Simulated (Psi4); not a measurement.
**doublet GaHCl2O+: levels of theory compared**

Aim: a comparison of 3 runs (U-r2SCAN/def2-SVP, UPBE0/def2-SVP, UTPSS/def2-SVP) of doublet GaHCl2O+. The job is set up through a QCSchema input.

The results are computed with Psi4 1.11.

18 further runs of the same task are left out: 16 that didn't finish, 2 set aside as unsound or not needed.

## (1) The system as given

GaHCl2O+ has 5 atoms, charge +1, and is taken as a doublet. As SMILES of the parent species, `[OH][Ga]([Cl])[Cl]`. The coordinates come from a PBE0-D4/def2-TZVP relaxation. That shape belongs to the parent species and isn't relaxed for this state.

Bond lengths: O1–Ga2 1.765 Å, Ga2–Cl3 2.109 Å, Ga2–Cl4 2.123 Å, O1–H5 0.961 Å. Angles: O1–Ga2–Cl3 118.8°, O1–Ga2–Cl4 120.6°, Cl3–Ga2–Cl4 120.6°, Ga2–O1–H5 112.9°.

## (2) The energy at U-r2SCAN/def2-SVP (run 1)

cl2gaho.json reads:

```json
{
  "schema_name": "qcschema_input",
  "schema_version": 1,
  "molecule": {
    "schema_name": "qcschema_molecule",
    "schema_version": 2,
    "symbols": ["O", "Ga", "Cl", "Cl", "H"],
    "geometry": [0.4809353, 2.55982301, 0.46468365, 0.22393255, -0.74549696, 0.10733644, 2.83458919, -3.08951324, 1.99876332, -2.66054541, -2.33626841, -2.18414545, -0.78461429, 3.47218278, -0.46487263],
    "molecular_charge": 1,
    "molecular_multiplicity": 2,
    "fix_symmetry": "c1",
    "fix_com": true,
    "fix_orientation": true
  },
  "driver": "energy",
  "model": {
    "method": "r2scan",
    "basis": "def2-SVP"
  },
  "keywords": {
    "reference": "uks",
    "puream": true,
    "e_convergence": 1e-09,
    "d_convergence": 1e-08,
    "scf_type": "pk",
    "dft_radial_points": 99,
    "dft_spherical_points": 590,
    "maxiter": 100
  }
}
```

On the command line:

```
psi4 --qcschema cl2gaho.json -n 1 --memory 2200MB
```

stdout:

```text
[...]
  Running in c1 symmetry.
[...]
  Nuclear repulsion =  438.684256498237289
[...]
  Multiplicity = 2
[...]
  Nalpha       = 37
  Nbeta        = 36
[...]
    Number of basis functions: 87
[...]
   @UKS iter   1: -2917.97360516528715   -6.72407e-01   3.09215e-02 ADIIS/DIIS
[...]
   @UKS iter  78: -2920.11757549936374   -6.36646e-12   8.10535e-09 DIIS
[...]
   @S^2 Observed:                7.550291811E-01
[...]
  @UKS Final Energy: -2920.11757549936374
   => Energetics <=
    Nuclear Repulsion Energy =            438.6842564982372892
    One-Electron Energy =               -4914.9167926868567520
    Two-Electron Energy =                1696.2662098641253579
    DFT Exchange-Correlation Energy =    -140.1512491748694060
    Empirical Dispersion Energy =           0.0000000000000000
    VV10 Nonlocal Energy =                  0.0000000000000000
    Total Energy =                      -2920.1175754993637383
[...]
 Multipole Moments:
 ------------------------------------------------------------------------------------
     Multipole            Electronic (a.u.)      Nuclear  (a.u.)        Total (a.u.)
 ------------------------------------------------------------------------------------
 L = 1.  Multiply by 2.5417464519 to convert [e a0] to [Debye]
 Dipole X            :        -13.1915880           12.9635214           -0.2280665
 Dipole Y            :         90.7684814          -91.3979269           -0.6294455
 Dipole Z            :         -3.6453790            3.4285300           -0.2168490
 Magnitude           :                                                    0.7037326
[...]
```

The result, in JSON:

```text
{
 "driver": "energy",
 "model": {
  "method": "r2scan",
  "basis": "def2-SVP"
 },
 "success": true,
 "return_result": -2920.1175754993637,
 "properties": {
  "calcinfo_nbasis": 87,
  "calcinfo_nmo": 87,
  "calcinfo_nalpha": 37,
  "calcinfo_nbeta": 36,
  "calcinfo_natom": 5,
  "nuclear_repulsion_energy": 438.6842564982373,
  "return_energy": -2920.1175754993637,
  "scf_one_electron_energy": -4914.916792686857,
  "scf_two_electron_energy": 1696.2662098641254,
  "scf_xc_energy": -140.1512491748694,
  "scf_dipole_moment": [-0.22806654191208686, -0.6294455089325339, -0.21684904307259378],
  "scf_total_energy": -2920.1175754993637,
  "scf_iterations": 78
 }
}
```

Wall time 2.4 min (1 thread of Intel Xeon Platinum 8488C (Sapphire Rapids), shared host); peak memory 0.94 GiB.

## (3) Energy and forces at UPBE0/def2-SVP (run 2)

input.json reads:

```json
{
 "schema_name": "qcschema_input",
 "schema_version": 1,
 "molecule": {
  "schema_name": "qcschema_molecule",
  "schema_version": 2,
  "symbols": ["O", "Ga", "Cl", "Cl", "H"],
  "geometry": [0.4809353, 2.55982301, 0.46468365, 0.22393255, -0.74549696, 0.10733644, 2.83458919, -3.08951324, 1.99876332, -2.66054541, -2.33626841, -2.18414545, -0.78461429, 3.47218278, -0.46487263],
  "molecular_charge": 1,
  "molecular_multiplicity": 2,
  "fix_symmetry": "c1"
 },
 "driver": "gradient",
 "model": {
  "method": "pbe0",
  "basis": "def2-SVP"
 },
 "keywords": {
  "reference": "uks",
  "puream": true,
  "e_convergence": 1e-09,
  "d_convergence": 1e-08,
  "scf_type": "pk",
  "dft_radial_points": 99,
  "dft_spherical_points": 590,
  "maxiter": 100
 }
}
```

On the command line:

```
psi4 --qcschema input.json -n 1 --memory 2200MB
```

stdout:

```text
[...]
  Running in c1 symmetry.
[...]
  Nuclear repulsion =  438.684256498237346
[...]
  Multiplicity = 2
[...]
  Nalpha       = 37
  Nbeta        = 36
[...]
    Number of basis functions: 87
[...]
   @UKS iter   1: -2917.65187780790711   -1.13023e+00   2.98059e-02 ADIIS/DIIS
[...]
   @UKS iter  41: -2919.56780536051110   -6.36646e-12   6.19218e-09 DIIS
[...]
   @S^2 Observed:                7.560864453E-01
[...]
  @UKS Final Energy: -2919.56780536051110
   => Energetics <=
    Nuclear Repulsion Energy =            438.6842564982373460
    One-Electron Energy =               -4915.0088303758293478
    Two-Electron Energy =                1662.1734797928602347
    DFT Exchange-Correlation Energy =    -105.4167112757790505
    Empirical Dispersion Energy =           0.0000000000000000
    VV10 Nonlocal Energy =                  0.0000000000000000
    Total Energy =                      -2919.5678053605111018
[...]
  -Total Gradient:
     Atom            X                  Y                   Z
    ------   -----------------  -----------------  -----------------
       1        0.000644926401     0.018452027394     0.001403932757
       2       -0.005589939891    -0.027952528402    -0.005654971803
       3       -0.007041387297     0.012758678341    -0.004792486395
       4        0.008061029248     0.010126947157     0.006682401833
       5        0.003923038114    -0.013394871837     0.002358852343
[...]
```

The result, in JSON:

```text
{
 "driver": "gradient",
 "model": {
  "method": "pbe0",
  "basis": "def2-SVP"
 },
 "success": true,
 "return_result": [0.0006449264006632982, 0.01845202739379971, 0.0014039327566961468, -0.0055899398908915415, -0.027952528402388484, -0.005654971802574354, -0.007041387296641569, 0.012758678340513113, -0.004792486395084394, 0.008061029247522541, 0.010126947156952865, 0.006682401832948298, 0.003923038113531424, -0.013394871837198397, 0.002358852342514678],
 "properties": {
  "calcinfo_nbasis": 87,
  "calcinfo_nmo": 87,
  "calcinfo_nalpha": 37,
  "calcinfo_nbeta": 36,
  "calcinfo_natom": 5,
  "nuclear_repulsion_energy": 438.68425649823735,
  "return_energy": -2919.567805360511,
  "return_gradient": [0.0006449264006632982, 0.01845202739379971, 0.0014039327566961468, -0.0055899398908915415, -0.027952528402388484, -0.005654971802574354, -0.007041387296641569, 0.012758678340513113, -0.004792486395084394, 0.008061029247522541, 0.010126947156952865, 0.006682401832948298, 0.003923038113531424, -0.013394871837198397, 0.002358852342514678],
  "scf_one_electron_energy": -4915.008830375829,
  "scf_two_electron_energy": 1662.1734797928602,
  "scf_xc_energy": -105.41671127577905,
  "scf_dipole_moment": [-0.5656839895793916, -0.04554235884187019, -0.43725556283343237],
  "scf_total_energy": -2919.567805360511,
  "scf_total_gradient": [0.0006449264006632982, 0.01845202739379971, 0.0014039327566961468, -0.0055899398908915415, -0.027952528402388484, -0.005654971802574354, -0.007041387296641569, 0.012758678340513113, -0.004792486395084394, 0.008061029247522541, 0.010126947156952865, 0.006682401832948298, 0.003923038113531424, -0.013394871837198397, 0.002358852342514678],
  "scf_iterations": 41
 }
}
```

It took 38 s on 1 thread of Intel Xeon Platinum 8488C (Sapphire Rapids), shared host; peak memory 0.81 GiB.

## (4) Energy and gradient at UTPSS/def2-SVP (run 3)

input.json reads:

```json
{
  "schema_name": "qcschema_input",
  "schema_version": 1,
  "molecule": {
    "schema_name": "qcschema_molecule",
    "schema_version": 2,
    "symbols": ["O", "Ga", "Cl", "Cl", "H"],
    "geometry": [0.4809353, 2.55982301, 0.46468365, 0.22393255, -0.74549696, 0.10733644, 2.83458919, -3.08951324, 1.99876332, -2.66054541, -2.33626841, -2.18414545, -0.78461429, 3.47218278, -0.46487263],
    "molecular_charge": 1,
    "molecular_multiplicity": 2,
    "fix_symmetry": "c1",
    "fix_com": true,
    "fix_orientation": true
  },
  "driver": "gradient",
  "model": {
    "method": "tpss",
    "basis": "def2-SVP"
  },
  "keywords": {
    "reference": "uks",
    "puream": true,
    "e_convergence": 1e-09,
    "d_convergence": 1e-08,
    "scf_type": "pk",
    "dft_radial_points": 99,
    "dft_spherical_points": 590,
    "maxiter": 100,
    "scf_properties": ["MULLIKEN_CHARGES", "LOWDIN_CHARGES", "DIPOLE"]
  }
}
```

On the command line:

```
psi4 --qcschema input.json -n 1 --memory 2200MB
```

stdout:

```text
[...]
  Running in c1 symmetry.
[...]
  Nuclear repulsion =  438.684256498237289
[...]
  Multiplicity = 2
[...]
  Nalpha       = 37
  Nbeta        = 36
[...]
    Number of basis functions: 87
[...]
   @UKS iter   1: -2918.05752436853163   -5.40229e-01   3.13432e-02 DIIS/ADIIS
[...]
   @UKS iter  51: -2920.26632330303028   -2.86491e-11   4.62815e-09 DIIS
[...]
   @S^2 Observed:                7.535433822E-01
[...]
  @UKS Final Energy: -2920.26632330303028
   => Energetics <=
    Nuclear Repulsion Energy =            438.6842564982372892
    One-Electron Energy =               -4914.4247021640640014
    Two-Electron Energy =                1695.7333893093527877
    DFT Exchange-Correlation Energy =    -140.2592669465563233
    Empirical Dispersion Energy =           0.0000000000000000
    VV10 Nonlocal Energy =                  0.0000000000000000
    Total Energy =                      -2920.2663233030302763
[...]
  -Total Gradient:
     Atom            X                  Y                   Z
    ------   -----------------  -----------------  -----------------
       1       -0.012516040575    -0.008465421964    -0.015601241696
       2       -0.000004469213     0.011270679886     0.002227194576
       3       -0.009162080460     0.009147964738    -0.005772529963
       4        0.008622576347     0.006539458293     0.005663808912
       5        0.013053070832    -0.018507667850     0.013482502330
[...]
```

The result, in JSON:

```text
{
 "driver": "gradient",
 "model": {
  "method": "tpss",
  "basis": "def2-SVP"
 },
 "success": true,
 "return_result": [-0.01251604057540101, -0.008465421963733809, -0.015601241695714807, -4.4692126068748145e-06, 0.011270679885551572, 0.0022271945763810965, -0.0091620804597623, 0.009147964737641262, -0.005772529963453107, 0.00862257634699179, 0.006539458293317119, 0.005663808911864188, 0.01305307083244106, -0.018507667849860354, 0.013482502329989293],
 "properties": {
  "calcinfo_nbasis": 87,
  "calcinfo_nmo": 87,
  "calcinfo_nalpha": 37,
  "calcinfo_nbeta": 36,
  "calcinfo_natom": 5,
  "nuclear_repulsion_energy": 438.6842564982373,
  "return_energy": -2920.2663233030303,
  "return_gradient": [-0.01251604057540101, -0.008465421963733809, -0.015601241695714807, -4.4692126068748145e-06, 0.011270679885551572, 0.0022271945763810965, -0.0091620804597623, 0.009147964737641262, -0.005772529963453107, 0.00862257634699179, 0.006539458293317119, 0.005663808911864188, 0.01305307083244106, -0.018507667849860354, 0.013482502329989293],
  "scf_one_electron_energy": -4914.424702164064,
  "scf_two_electron_energy": 1695.7333893093528,
  "scf_xc_energy": -140.25926694655632,
  "scf_dipole_moment": [-0.20202373929461181, -0.6212286264615159, -0.23050686866700287],
  "scf_total_energy": -2920.2663233030303,
  "scf_total_gradient": [-0.01251604057540101, -0.008465421963733809, -0.015601241695714807, -4.4692126068748145e-06, 0.011270679885551572, 0.0022271945763810965, -0.0091620804597623, 0.009147964737641262, -0.005772529963453107, 0.00862257634699179, 0.006539458293317119, 0.005663808911864188, 0.01305307083244106, -0.018507667849860354, 0.013482502329989293],
  "scf_iterations": 51
 }
}
```

Run time: 1.9 min. Hardware: 1 thread of Intel Xeon Platinum 8488C (Sapphire Rapids), shared host; peak memory 0.94 GiB.

## (5) All runs side by side

| run | level | task | energy (Eh) | HOMO energy (eV) | LUMO energy (eV) | ⟨S²⟩ | wall time |
| --- | --- | --- | --- | --- | --- | --- | --- |
| 1 | U-r2SCAN/def2-SVP | energy | -2920.117575 | -14.26 | -14.19 | 0.755 | 2.4 min |
| 2 | UPBE0/def2-SVP | gradient | -2919.567805 | -15.03 | -13.85 | 0.756 | 38 s |
| 3 | UTPSS/def2-SVP | gradient | -2920.266323 | -14.04 | -13.99 | 0.754 | 1.9 min |

## (6) What came out

```
                                 quantity           value
                      run 3: total energy  -2920.26632 Eh
run 3: HOMO energy (highest over α and β)       -14.04 eV
 run 3: LUMO energy (lowest over α and β)       -13.99 eV
                              run 3: ⟨S²⟩           0.754
          run 3: largest force on an atom      1.355 eV/Å
```

What this shows: Totals of different functionals can't be ranked against each other. All runs together took 4.9 min, the longest 2.4 min.
